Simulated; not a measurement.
Working through a single point in a Gaussian basis of CH5ClNSi, SMILES CN[SiH]Cl

Computed with an electronic-structure code through its Python package.

The cells in order, each with its output:

**Cell 1**
```python
from pathlib import Path

import dft as az

GEOMETRY = """
C     0.39240    0.84310   -0.84090
N     0.54670   -0.14670    0.15090
Si   -0.54080   -0.45280    1.43940
Cl   -2.13750   -1.27270    0.67150
H    -0.55130    0.68940   -1.46890
H     0.25930    1.89620   -0.39770
H     1.22810    0.91610   -1.52920
H     0.75250   -1.01220   -0.33120
H     0.13910   -1.50660    2.28900
"""
```

**Cell 2**
```python
geometry = az.Crystal.molecule()
for line in GEOMETRY.strip().splitlines():
    symbol, *xyz = line.split()
    geometry = geometry.atom(symbol, [float(v) for v in xyz])
```

**Cell 3**
```python
base = (
    geometry.calculation()
    .basis(gaussian="aug-cc-pVDZ")
    .functional("b3lyp")
    .spin("collinear", total=1)
    .orbitals()
)
print(base.to_yaml())
outcome = base.run(threads=1, pin="off", runs_dir="out")
r = outcome.report
```
Output:
```text
crystal:
  periodic: [false, false, false]
  atoms:
    - { symbol: C, position_ang: [0.3924, 0.8431, -0.8409] }
    - { symbol: "N", position_ang: [0.5467, -0.1467, 0.1509] }
    - { symbol: Si, position_ang: [-0.5408, -0.4528, 1.4394] }
    - { symbol: Cl, position_ang: [-2.1375, -1.2727, 0.6715] }
    - { symbol: H, position_ang: [-0.5513, 0.6894, -1.4689] }
    - { symbol: H, position_ang: [0.2593, 1.8962, -0.3977] }
    - { symbol: H, position_ang: [1.2281, 0.9161, -1.5292] }
    - { symbol: H, position_ang: [0.7525, -1.0122, -0.3312] }
    - { symbol: H, position_ang: [0.1391, -1.5066, 2.289] }
basis:
  gaussian:
    orbitals: aug-cc-pVDZ
hamiltonian:
  xc: b3lyp
magnetization:
  spin_polarized: true
  initial_magnetization: 1.0
output:
  orbitals: {}
```

**Cell 4**
```python
{key: value for key, value in r.items() if isinstance(value, (int, float)) and "ev" in key}
```
Output:
```text
{'free_energy_ev': -23010.053816467025, 'reference_energy_ev': -23010.053816467025}
```

**Cell 5**
```python
r["mean_field"]["state"]["spin_squared"]
```
Output:
```text
0.7515583911840267
```

**Cell 6**
```python
type(outcome).__name__, type(r).__name__
```
Output:
```text
('RunOutcome', 'dict')
```

**Cell 7**
```python
print("reference energy %16.6f eV" % r["reference_energy_ev"])
print("total energy     %16.6f eV" % r["free_energy_ev"])
print("occupied orbitals outside the frozen core (up, down):", r["n_occupied"], " frozen:", r["n_frozen"], " virtual:", r["n_virtual"])
```
Output:
```text
reference energy    -23010.053816 eV
total energy        -23010.053816 eV
occupied orbitals outside the frozen core (up, down): [25, 24]  frozen: 0  virtual: [120, 121]
```

**Cell 8**
```python
state = r["mean_field"]["state"]
print(f"mean field: {state['energy']['hartree']:.7f} Ha, <S^2> = {abs(state['spin_squared']):.4f}, stability: {state.get('stability', {}).get('kind')}")
```
Output:
```text
mean field: -845.6038810 Ha, <S^2> = 0.7516, stability: minimum
```

**Cell 9**
```python
lines = Path(r["orbitals_path"]).read_text().splitlines()
field_of = lambda key: [line.split("=")[1].strip() for line in lines if line.startswith(key)]
orbitals = [(27.211386 * float(e), s, float(n)) for e, s, n in zip(field_of("Ene="), field_of("Spin="), field_of("Occup="))]
homo = max(e for e, _, n in orbitals if n > 0.5)
lumo = min(e for e, _, n in orbitals if n < 0.5)
for e, spin, n in sorted(orbitals):
    if homo - 15 < e < lumo + 5:
        print(f"{spin:6s} {e:10.3f} eV  occupation {n:.0f}")
```
Output:
```text
Alpha     -18.252 eV  occupation 1
Beta      -18.209 eV  occupation 1
Alpha     -14.785 eV  occupation 1
Beta      -14.427 eV  occupation 1
Alpha     -13.403 eV  occupation 1
Beta      -13.312 eV  occupation 1
Alpha     -11.988 eV  occupation 1
Beta      -11.901 eV  occupation 1
Alpha     -11.873 eV  occupation 1
Beta      -11.791 eV  occupation 1
Alpha     -10.625 eV  occupation 1
Beta      -10.425 eV  occupation 1
Alpha     -10.090 eV  occupation 1
Beta      -10.012 eV  occupation 1
Alpha      -9.903 eV  occupation 1
Beta       -9.645 eV  occupation 1
Alpha      -9.036 eV  occupation 1
Beta       -8.894 eV  occupation 1
Alpha      -6.866 eV  occupation 1
Beta       -6.839 eV  occupation 1
Alpha      -6.164 eV  occupation 1
Beta       -3.067 eV  occupation 0
Alpha      -0.397 eV  occupation 0
Beta       -0.332 eV  occupation 0
Alpha       0.024 eV  occupation 0
Beta        0.129 eV  occupation 0
Alpha       0.163 eV  occupation 0
Beta        0.206 eV  occupation 0
Alpha       0.326 eV  occupation 0
Beta        0.371 eV  occupation 0
Alpha       0.539 eV  occupation 0
Beta        0.658 eV  occupation 0
Alpha       0.909 eV  occupation 0
Beta        1.026 eV  occupation 0
Alpha       1.064 eV  occupation 0
Beta        1.149 eV  occupation 0
Alpha       1.296 eV  occupation 0
Beta        1.373 eV  occupation 0
Alpha       1.542 eV  occupation 0
Beta        1.567 eV  occupation 0
Alpha       1.841 eV  occupation 0
```

Notes:
- The settings weren't tested for convergence.
- The geometry is a force-field or estimated start, not a minimum of this method, and the basis set is short of its limit.
- The run takes the species as open-shell (spin multiplicity 2), which needn't be its ground state.
- b3lyp holds the VWN-RPA fit, as in Gaussian; the form of ORCA and Turbomole is b3lyp5.
- Levels such as HOMO and LUMO are orbital energies: with these approximate functionals they aren't the ionisation energy and electron affinity, and their gap isn't the fundamental gap.
- Run time: 16 s on 1 thread of Arm Neoverse V1, on a shared host, peak memory 0.53 GiB.
